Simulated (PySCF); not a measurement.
# C₆N₆Ni (-3): ligand-field states, part 2 of 2

PySCF 2.14.0. Atoms count from 0. Earlier steps stand in the parts before.

### Step 5. Ligand-field states: state-averaged CASSCF (axial bond length × 1.05) in water

The job: settings as JSON, then the geometry in Å.

```
{"job": {"kind": "lf", "basis": {"metal": "x2c-TZVPall", "ligand": "x2c-SVPall"}, "nevpt": true, "solvent": "water", "reuse": true}, "charge": -3, "metal": "Ni", "open_shell": "d7"}
Ni     0.000000     0.000000     0.000000
C      0.000000     0.000000     2.058000
N      0.000000     0.000000     3.223000
C      0.000000     0.000000    -2.058000
N      0.000000     0.000000    -3.223000
C      1.960000     0.000000     0.000000
N      3.125000     0.000000     0.000000
C     -1.960000     0.000000     0.000000
N     -3.125000     0.000000     0.000000
C      0.000000     1.960000     0.000000
N      0.000000     3.125000     0.000000
C     -0.000000    -1.960000     0.000000
N     -0.000000    -3.125000     0.000000
```

With the program's defaults for keys left out, this is: state-averaged CASSCF of the metal d shell, SC-NEVPT2 on the averaged canonical orbitals, state-interaction spin-orbit coupling.

Log:

```text
basis functions 216, electrons 109, active (7e, 5o)
start from the orbitals of the previous structure
stage 1: DIIS on the effective Fock matrix, level shift 0.30
cycle   1  E = -2063.9572026078  dE = -2.064e+03  max|g| = 9.457e+00
cycle   2  E = -2071.9236351644  dE = -7.966e+00  max|g| = 6.812e-01
cycle   3  E = -2072.6193229292  dE = -6.957e-01  max|g| = 7.723e-01
cycle   4  E = -2072.7864066868  dE = -1.671e-01  max|g| = 2.054e-01
cycle   5  E = -2072.8102494742  dE = -2.384e-02  max|g| = 2.102e-01
cycle   6  E = -2072.8343381383  dE = -2.409e-02  max|g| = 1.612e-01
cycle   7  E = -2072.8855227943  dE = -5.118e-02  max|g| = 8.180e-02
cycle   8  E = -2072.8982833893  dE = -1.276e-02  max|g| = 1.317e-01
cycle   9  E = -2072.8848245778  dE =  1.346e-02  max|g| = 1.303e-01
cycle  10  E = -2072.8681582463  dE =  1.667e-02  max|g| = 1.156e-01
cycle  11  E = -2072.7217874874  dE =  1.464e-01  max|g| = 2.916e-01
cycle  12  E = -2072.5740283931  dE =  1.478e-01  max|g| = 3.893e-01
cycle  13  E = -2072.4014470686  dE =  1.726e-01  max|g| = 4.803e-01
cycle  14  E = -2072.1527562057  dE =  2.487e-01  max|g| = 6.786e-01
cycle  15  E = -2071.8999301668  dE =  2.528e-01  max|g| = 8.481e-01
stage 2: quasi-Newton rotations from the point of smallest gradient
cycle  17  E = -2072.9134938951  dE = -2.797e-02  max|g| = 7.608e-02
cycle  18  E = -2072.9146803330  dE = -1.186e-03  max|g| = 4.163e-02
cycle  19  E = -2072.9169083901  dE = -2.228e-03  max|g| = 4.965e-03
cycle  20  E = -2072.9169486946  dE = -4.030e-05  max|g| = 1.209e-03
cycle  21  E = -2072.9169537546  dE = -5.060e-06  max|g| = 8.509e-04
cycle  22  E = -2072.9169552791  dE = -1.525e-06  max|g| = 1.397e-04
cycle  23  E = -2072.9169553420  dE = -6.286e-08  max|g| = 6.899e-05
cycle  24  E = -2072.9169553600  dE = -1.803e-08  max|g| = 2.282e-05
cycle  25  E = -2072.9169553613  dE = -1.303e-09  max|g| = 1.005e-05
cycle  26  E = -2072.9169553619  dE = -5.602e-10  max|g| = 5.120e-06
converged average energy = -2072.9169553619

 mult deg   label        CASSCF/cm-1   NEVPT2/cm-1
   2   1   2A1g                0.0           0.0
   2   1   2B1g             3953.6        6526.5
   4   1   4A2g              681.3       24413.6
   4   2   4Eg               730.9       24808.4
   2   2   2Eg             14804.5       35058.9
   2   1   2A2g            17762.4       39303.5
   2   2   2Eg             18467.5       40334.5
   2   1   2B2g            20002.7       42757.5
   2   2   2Eg             23336.0       44518.0
   2   1   2A2g            23963.4       44546.3
   4   1   4B2g            16269.3       53713.0
   4   2   4Eg             19176.9       56974.5
   2   1   2B2g            31757.0       58343.9
   2   2   2Eg             35254.3       65147.2
   4   2   4Eg             32384.5       66506.7
   2   1   2B2g            43662.2       69256.5
   4   1   4A2g            35543.6       70343.8
   2   1   2A1g            36948.6       73161.9
   2   1   2A2g            39898.3       75212.1
   2   2   2Eg             41571.1       76308.7
   2   2   2Eg             46714.8       77461.0
   2   1   2B1g            43916.7       79012.1
   2   1   2A1g            45163.6       80795.2
   2   2   2Eg             50335.9       81741.3
   2   2   2Eg             51522.3       82614.8
   2   1   2A2g            51253.2       85045.7
   2   1   2B2g            53864.0       88368.0
   4   1   4B1g            41020.0       89313.5
   2   1   2B1g            59756.8       93562.2
   2   1   2B1g            60816.5      101469.3
   2   1   2A1g            61556.5      105139.4
   2   1   2A2g            69154.4      112614.8
   2   2   2Eg             69054.6      112672.0
   2   1   2B1g            85049.6      115476.7
   2   1   2A1g            88413.1      118627.8
   2   2   2Eg             92368.9      128798.3
   2   1   2B2g            92329.2      129136.3

spin-orbit levels / cm-1
      0.00  x2  2A1g 1.00
   6517.46  x2  2B1g 1.00
  23906.42  x2  4A2g 0.53 4Eg 0.47
  24232.38  x2  4A2g 0.78 4Eg 0.22
  24519.27  x2  4Eg 0.95 4A2g 0.05
  25129.06  x2  4Eg 0.58 4A2g 0.42
  25185.57  x2  4Eg 0.78 4A2g 0.22
  25278.88  x2  4Eg 1.00
  34884.61  x2  2Eg 0.99
  35215.56  x2  2Eg 0.99
  39248.37  x2  2A2g 0.92 2Eg 0.07
  40371.00  x2  2Eg 0.99
  40438.73  x2  2Eg 0.92 2A2g 0.08
  42773.09  x2  2B2g 0.98
  44356.87  x2  2A2g 0.59 2Eg 0.40
  44444.41  x2  2Eg 0.99
  44868.02  x2  2Eg 0.59 2A2g 0.41
  53763.21  x2  4B2g 0.99
  53787.02  x2  4B2g 0.99
  56885.85  x2  4Eg 1.00
  56997.13  x2  4Eg 1.00
  57098.15  x2  4Eg 0.99
  57194.41  x2  4Eg 0.99
  58379.42  x2  2B2g 0.99
  65073.71  x2  2Eg 0.98
  65249.08  x2  2Eg 0.99
  66342.11  x2  4Eg 1.00
  66481.70  x2  4Eg 0.99
  66625.62  x2  4Eg 0.98
  66789.01  x2  4Eg 0.99
```

Run time: 28 s. Hardware: 1 thread of Arm Neoverse V1, shared host; peak memory 0.66 GiB.

Warnings kept with the result: strongly covalent, metal-shell active space is small for this complex.

From this job:

```
             quantity     value
spin-orbit constant ζ  650 cm⁻¹
```

Powder susceptibility:

```
T (K)  χT (cm³ K/mol)  μ(eff)
    2           0.398    1.78
   20           0.399    1.79
  100           0.404    1.80
  300           0.414    1.82
```

### Step 6. Ligand-field states: state-averaged CASSCF (axial bond length × 1.1) in water

Settings changed since step 5:

```diff
@@ -2,6 +2,6 @@
 Ni     0.000000     0.000000     0.000000
-C      0.000000     0.000000     2.058000
-N      0.000000     0.000000     3.223000
-C      0.000000     0.000000    -2.058000
-N      0.000000     0.000000    -3.223000
+C      0.000000     0.000000     2.156000
+N      0.000000     0.000000     3.321000
+C      0.000000     0.000000    -2.156000
+N      0.000000     0.000000    -3.321000
 C      1.960000     0.000000     0.000000
```

Method: state-averaged CASSCF of the metal d shell, SC-NEVPT2 on the averaged canonical orbitals, state-interaction spin-orbit coupling.

Log:

```text
basis functions 216, electrons 109, active (7e, 5o)
start from the orbitals of the previous structure
stage 1: DIIS on the effective Fock matrix, level shift 0.30
cycle   1  E = -2069.6075893197  dE = -2.070e+03  max|g| = 5.059e+00
cycle   2  E = -2072.4810568822  dE = -2.873e+00  max|g| = 4.987e-01
cycle   3  E = -2072.7455274621  dE = -2.645e-01  max|g| = 5.732e-01
cycle   4  E = -2072.7109236933  dE =  3.460e-02  max|g| = 2.725e-01
cycle   5  E = -2072.8954718669  dE = -1.845e-01  max|g| = 1.007e-01
cycle   6  E = -2072.6878630523  dE =  2.076e-01  max|g| = 2.899e-01
cycle   7  E = -2072.4281299424  dE =  2.597e-01  max|g| = 4.435e-01
cycle   8  E = -2072.2436373938  dE =  1.845e-01  max|g| = 5.545e-01
cycle   9  E = -2072.0899440222  dE =  1.537e-01  max|g| = 6.611e-01
cycle  10  E = -2072.0053313863  dE =  8.461e-02  max|g| = 7.336e-01
cycle  11  E = -2072.0376885488  dE = -3.236e-02  max|g| = 6.532e-01
cycle  12  E = -2072.0569550464  dE = -1.927e-02  max|g| = 6.982e-01
cycle  13  E = -2072.0691228071  dE = -1.217e-02  max|g| = 6.793e-01
cycle  14  E = -2072.0574110161  dE =  1.171e-02  max|g| = 6.241e-01
cycle  15  E = -2072.0077854873  dE =  4.963e-02  max|g| = 6.549e-01
stage 2: quasi-Newton rotations from the point of smallest gradient
cycle  17  E = -2072.9251301964  dE = -2.966e-02  max|g| = 3.981e-02
cycle  18  E = -2072.9277568841  dE = -2.627e-03  max|g| = 2.964e-02
cycle  19  E = -2072.9289359043  dE = -1.179e-03  max|g| = 5.665e-03
cycle  20  E = -2072.9289689762  dE = -3.307e-05  max|g| = 3.161e-03
cycle  21  E = -2072.9289910028  dE = -2.203e-05  max|g| = 4.110e-04
cycle  22  E = -2072.9289916519  dE = -6.491e-07  max|g| = 1.387e-04
cycle  23  E = -2072.9289917314  dE = -7.955e-08  max|g| = 6.216e-05
cycle  24  E = -2072.9289917432  dE = -1.175e-08  max|g| = 3.158e-05
cycle  25  E = -2072.9289917457  dE = -2.542e-09  max|g| = 1.680e-05
cycle  26  E = -2072.9289917465  dE = -7.744e-10  max|g| = 7.001e-06
converged average energy = -2072.9289917465

 mult deg   label        CASSCF/cm-1   NEVPT2/cm-1
   2   1   2A1g                0.0           0.0
   2   1   2B1g             7405.8       12566.9
   4   1   4A2g              821.6       24674.4
   4   2   4Eg               962.2       25467.1
   2   2   2Eg             12636.2       31542.1
   2   1   2A2g            17942.2       39660.0
   2   2   2Eg             19394.8       41642.9
   2   1   2B2g            21029.1       44388.4
   2   2   2Eg             23199.5       45287.2
   2   1   2A2g            24525.1       45287.3
   4   1   4B2g            13350.1       49945.5
   4   2   4Eg             18232.3       55140.1
   2   1   2B2g            31562.2       58359.6
   2   1   2B2g            40885.2       65055.0
   4   2   4Eg             31321.9       65391.7
   2   2   2Eg             35931.1       67443.8
   2   1   2A1g            34859.8       70174.6
   4   1   4A2g            36790.0       71808.6
   2   1   2A2g            37546.0       71880.2
   2   2   2Eg             41092.6       74785.9
   2   2   2Eg             44600.9       75801.0
   2   1   2B1g            42043.8       76247.5
   2   2   2Eg             52564.7       78644.1
   2   1   2A1g            45421.1       81267.8
   4   1   4B1g            38326.2       85938.6
   2   2   2Eg             50937.4       86820.4
   2   1   2A2g            52220.3       86935.0
   2   1   2B2g            54886.8       89831.5
   2   1   2B1g            60262.5       94492.1
   2   1   2B1g            57731.9       97234.0
   2   1   2A1g            59672.7      103327.5
   2   1   2A2g            67019.6      109108.2
   2   2   2Eg             66834.8      109304.9
   2   1   2B1g            82749.2      112336.4
   2   1   2A1g            89203.4      118835.2
   2   2   2Eg             90706.9      125807.9
   2   1   2B2g            90523.7      126464.7

spin-orbit levels / cm-1
      0.00  x2  2A1g 1.00
  12542.60  x2  2B1g 1.00
  24300.61  x2  4A2g 0.69 4Eg 0.31
  24543.86  x2  4A2g 0.87 4Eg 0.13
  25184.01  x2  4Eg 0.96 4A2g 0.03
  25685.64  x2  4Eg 0.72 4A2g 0.28
  25784.53  x2  4Eg 0.87 4A2g 0.13
  25918.55  x2  4Eg 0.99
  31298.40  x2  2Eg 1.00
  31814.68  x2  2Eg 1.00
  39624.51  x2  2A2g 0.96
  41669.77  x2  2Eg 0.96
  41684.58  x2  2Eg 0.99
  44420.26  x2  2B2g 0.98
  45083.38  x2  2A2g 0.59 2Eg 0.40
  45250.26  x2  2Eg 0.99
  45597.33  x2  2Eg 0.59 2A2g 0.40
  50016.65  x2  4B2g 0.99
  50046.51  x2  4B2g 0.99
  55092.87  x2  4Eg 1.00
  55175.21  x2  4Eg 1.00
  55247.69  x2  4Eg 0.99
  55318.48  x2  4Eg 0.99
  58394.86  x2  2B2g 0.98
  65031.74  x2  2B2g 0.83 4Eg 0.17
  65327.89  x2  4Eg 0.94 2B2g 0.06
  65418.87  x2  4Eg 0.88 2B2g 0.11
  65485.74  x2  4Eg 0.99
  65623.58  x2  4Eg 0.99
  67309.33  x2  2Eg 0.98
```

Wall time 28 s (1 thread of Arm Neoverse V1, shared host); peak memory 0.66 GiB.

Warnings kept with the result: strongly covalent, metal-shell active space is small for this complex.

From this job:

```
             quantity     value
spin-orbit constant ζ  653 cm⁻¹
```

Powder susceptibility:

```
T (K)  χT (cm³ K/mol)  μ(eff)
    2           0.403    1.79
   20           0.404    1.80
  100           0.408    1.81
  300           0.419    1.83
```

### Step 7. Ligand-field states: state-averaged CASSCF (axial bond length × 1.2) in water

Settings changed since step 6:

```diff
@@ -2,6 +2,6 @@
 Ni     0.000000     0.000000     0.000000
-C      0.000000     0.000000     2.156000
-N      0.000000     0.000000     3.321000
-C      0.000000     0.000000    -2.156000
-N      0.000000     0.000000    -3.321000
+C      0.000000     0.000000     2.352000
+N      0.000000     0.000000     3.517000
+C      0.000000     0.000000    -2.352000
+N      0.000000     0.000000    -3.517000
 C      1.960000     0.000000     0.000000
```

With the program's defaults for keys left out, this is: state-averaged CASSCF of the metal d shell, SC-NEVPT2 on the averaged canonical orbitals, state-interaction spin-orbit coupling.

Log:

```text
basis functions 216, electrons 109, active (7e, 5o)
start from the orbitals of the previous structure
stage 1: DIIS on the effective Fock matrix, level shift 0.30
cycle   1  E = -2067.8676864163  dE = -2.068e+03  max|g| = 5.437e+00
cycle   2  E = -2072.1697664098  dE = -4.302e+00  max|g| = 6.065e-01
cycle   3  E = -2072.6542231103  dE = -4.845e-01  max|g| = 7.077e-01
cycle   4  E = -2072.8240353117  dE = -1.698e-01  max|g| = 2.007e-01
cycle   5  E = -2072.4917048818  dE =  3.323e-01  max|g| = 3.626e-01
cycle   6  E = -2072.2129137259  dE =  2.788e-01  max|g| = 5.889e-01
cycle   7  E = -2072.1556850975  dE =  5.723e-02  max|g| = 6.763e-01
cycle   8  E = -2072.5432219822  dE = -3.875e-01  max|g| = 3.674e-01
cycle   9  E = -2072.7636553827  dE = -2.204e-01  max|g| = 1.987e-01
cycle  10  E = -2072.7444790140  dE =  1.918e-02  max|g| = 2.573e-01
cycle  11  E = -2072.2910729039  dE =  4.534e-01  max|g| = 5.513e-01
cycle  12  E = -2072.0872639447  dE =  2.038e-01  max|g| = 7.330e-01
cycle  13  E = -2071.9851923616  dE =  1.021e-01  max|g| = 8.058e-01
cycle  14  E = -2071.9022467061  dE =  8.295e-02  max|g| = 8.573e-01
cycle  15  E = -2071.7768224833  dE =  1.254e-01  max|g| = 9.170e-01
stage 2: quasi-Newton rotations from the point of smallest gradient
cycle  17  E = -2072.8390724395  dE = -7.542e-02  max|g| = 1.212e-01
cycle  18  E = -2072.8935563631  dE = -5.448e-02  max|g| = 1.091e-01
cycle  20  E = -2072.9265825746  dE = -3.303e-02  max|g| = 1.141e-01
cycle  21  E = -2072.9296983256  dE = -3.116e-03  max|g| = 5.900e-02
cycle  23  E = -2072.9343735536  dE = -4.675e-03  max|g| = 2.480e-02
cycle  24  E = -2072.9346068985  dE = -2.333e-04  max|g| = 2.010e-02
cycle  25  E = -2072.9348200371  dE = -2.131e-04  max|g| = 1.210e-03
cycle  26  E = -2072.9348220171  dE = -1.980e-06  max|g| = 5.420e-04
cycle  27  E = -2072.9348227324  dE = -7.153e-07  max|g| = 5.847e-04
cycle  28  E = -2072.9348229109  dE = -1.785e-07  max|g| = 1.607e-04
cycle  29  E = -2072.9348229583  dE = -4.733e-08  max|g| = 3.644e-05
cycle  30  E = -2072.9348229621  dE = -3.828e-09  max|g| = 1.393e-05
cycle  31  E = -2072.9348229624  dE = -3.065e-10  max|g| = 6.696e-06
converged average energy = -2072.9348229624

 mult deg   label        CASSCF/cm-1   NEVPT2/cm-1
   2   1   2A1g                0.0           0.0
   2   1   2B1g            12962.9       23053.2
   2   2   2Eg              9017.3       24933.8
   4   1   4A2g             1257.9       25536.0
   4   2   4Eg              1581.3       27059.5
   2   1   2B2g            18938.7       40117.5
   2   1   2A2g            18345.2       40576.8
   2   2   2Eg             21191.5       44204.2
   4   1   4B2g             9427.6       44275.7
   2   2   2Eg             22912.8       46918.3
   2   1   2A2g            25437.7       46935.2
   4   2   4Eg             16458.9       50864.7
   2   1   2B2g            33537.1       61496.0
   2   1   2B2g            39253.6       63150.5
   2   2   2Eg             34887.4       64689.4
   2   1   2A1g            31667.2       65130.7
   4   2   4Eg             31335.7       66169.0
   2   1   2A2g            34439.2       66451.0
   2   1   2B1g            38973.8       71197.1
   2   2   2Eg             40151.2       71338.3
   4   1   4A2g            39656.3       75254.3
   2   2   2Eg             44447.5       77792.8
   4   1   4B1g            34913.2       81232.8
   2   1   2A1g            46844.5       83329.9
   2   2   2Eg             56719.6       85007.3
   2   2   2Eg             51748.6       89239.7
   2   1   2A2g            54303.6       91666.3
   2   1   2B2g            57189.5       92822.8
   2   1   2B1g            54507.4       92954.4
   2   1   2B1g            61280.0       95156.5
   2   1   2A1g            57228.5      100399.9
   2   1   2A2g            65008.2      103913.2
   2   2   2Eg             64666.5      104525.8
   2   1   2B1g            80064.4      108320.0
   2   1   2A1g            91505.8      120803.4
   2   2   2Eg             89454.0      121975.9
   2   1   2B2g            88696.0      123103.4

spin-orbit levels / cm-1
      0.00  x2  2A1g 1.00
  22912.64  x2  2B1g 0.96 4Eg 0.03
  24598.73  x2  2Eg 0.97
  25208.51  x2  2Eg 0.53 4A2g 0.36 4Eg 0.11
  25354.45  x2  4A2g 0.48 2Eg 0.45 4Eg 0.06
  25461.75  x2  4A2g 0.93 4Eg 0.05
  26830.67  x2  4Eg 0.97
  27229.00  x2  4Eg 0.85 4A2g 0.13
  27348.82  x2  4Eg 0.94 4A2g 0.05
  27524.18  x2  4Eg 0.96 2B1g 0.03
  40135.00  x2  2B2g 0.99
  40546.03  x2  2A2g 0.98
  43686.96  x2  2Eg 0.52 4B2g 0.46
  43992.16  x2  2Eg 0.53 4B2g 0.46
  44658.36  x2  4B2g 0.53 2Eg 0.46
  44891.68  x2  4B2g 0.53 2Eg 0.46
  46694.05  x2  2A2g 0.66 2Eg 0.31
  46930.64  x2  2Eg 0.99
  47199.54  x2  2Eg 0.68 2A2g 0.30
  50886.91  x2  4Eg 1.00
  50961.07  x2  4Eg 1.00
  50977.51  x2  4Eg 0.97
  51008.08  x2  4Eg 1.00
  61491.03  x2  2B2g 0.98
  63125.75  x2  2B2g 0.97
  64515.95  x2  2Eg 0.94 4Eg 0.04
  64843.61  x2  2Eg 0.94 4Eg 0.05
  65204.93  x2  2A1g 0.99
  66211.72  x2  4Eg 0.98
  66276.53  x2  4Eg 0.95 2A2g 0.04
```

Run time: 31 s. Hardware: 1 thread of Arm Neoverse V1, shared host; peak memory 0.63 GiB.

Warnings kept with the result: strongly covalent, metal-shell active space is small for this complex.

In short:

```
             quantity     value
spin-orbit constant ζ  656 cm⁻¹
```

Powder susceptibility:

```
T (K)  χT (cm³ K/mol)  μ(eff)
    2           0.413    1.82
   20           0.414    1.82
  100           0.419    1.83
  300           0.432    1.86
```

### Step 8. Ligand field across the series

From the NEVPT2 states (cm⁻¹; the spread is that of the fitted one-electron ligand-field levels):

```
step                   setting  ground state     next state  orbital spread  Racah B    ζ  μ(eff), 300 K
   2                  as given           2Eg  4T1g at 24373           35761     1257  646           1.81
   3   axial bond length × 0.9          2B1g  2A1g at 14365           49045     1282  633           1.80
   4  axial bond length × 0.95          2B1g   2A1g at 6978           42225     1275  641           1.80
   5  axial bond length × 1.05          2A1g   2B1g at 6526           36433     1289  650           1.82
   6   axial bond length × 1.1          2A1g  2B1g at 12567           36926     1264  653           1.83
   7   axial bond length × 1.2          2A1g  2B1g at 23053           38233     1288  656           1.86
```

### Step 9. Results

The summary covers parts 1 to 2.

```
                                                                 quantity       value
           spin-orbit constant ζ (step 2, state-averaged CASSCF in water)    646 cm⁻¹
        ground multiplicity, μ(eff) at 300 K (step 2, 6 donors at 1.96 Å)  2, 1.81 μB
ground multiplicity, μ(eff) at 300 K (step 3, 6 donors at 1.76 to 1.96 Å)  2, 1.80 μB
ground multiplicity, μ(eff) at 300 K (step 4, 6 donors at 1.86 to 1.96 Å)  2, 1.80 μB
ground multiplicity, μ(eff) at 300 K (step 5, 6 donors at 1.96 to 2.06 Å)  2, 1.82 μB
ground multiplicity, μ(eff) at 300 K (step 6, 6 donors at 1.96 to 2.16 Å)  2, 1.83 μB
ground multiplicity, μ(eff) at 300 K (step 7, 6 donors at 1.96 to 2.35 Å)  2, 1.86 μB
```

**Reading.** In step 2, χT goes from 0.39 at 2 K to 0.41 cm³ K/mol at 300 K: nearly flat, so one level governs the whole range. The spread of the ligand-field levels runs from 35761 cm⁻¹ (as given) to 49045 cm⁻¹ (axial bond length × 0.9); μ(eff) at 300 K: 1.80 to 1.86 μB. The bonding is strongly covalent, and an active space of the metal's shell alone is small for it, so these values are rough.
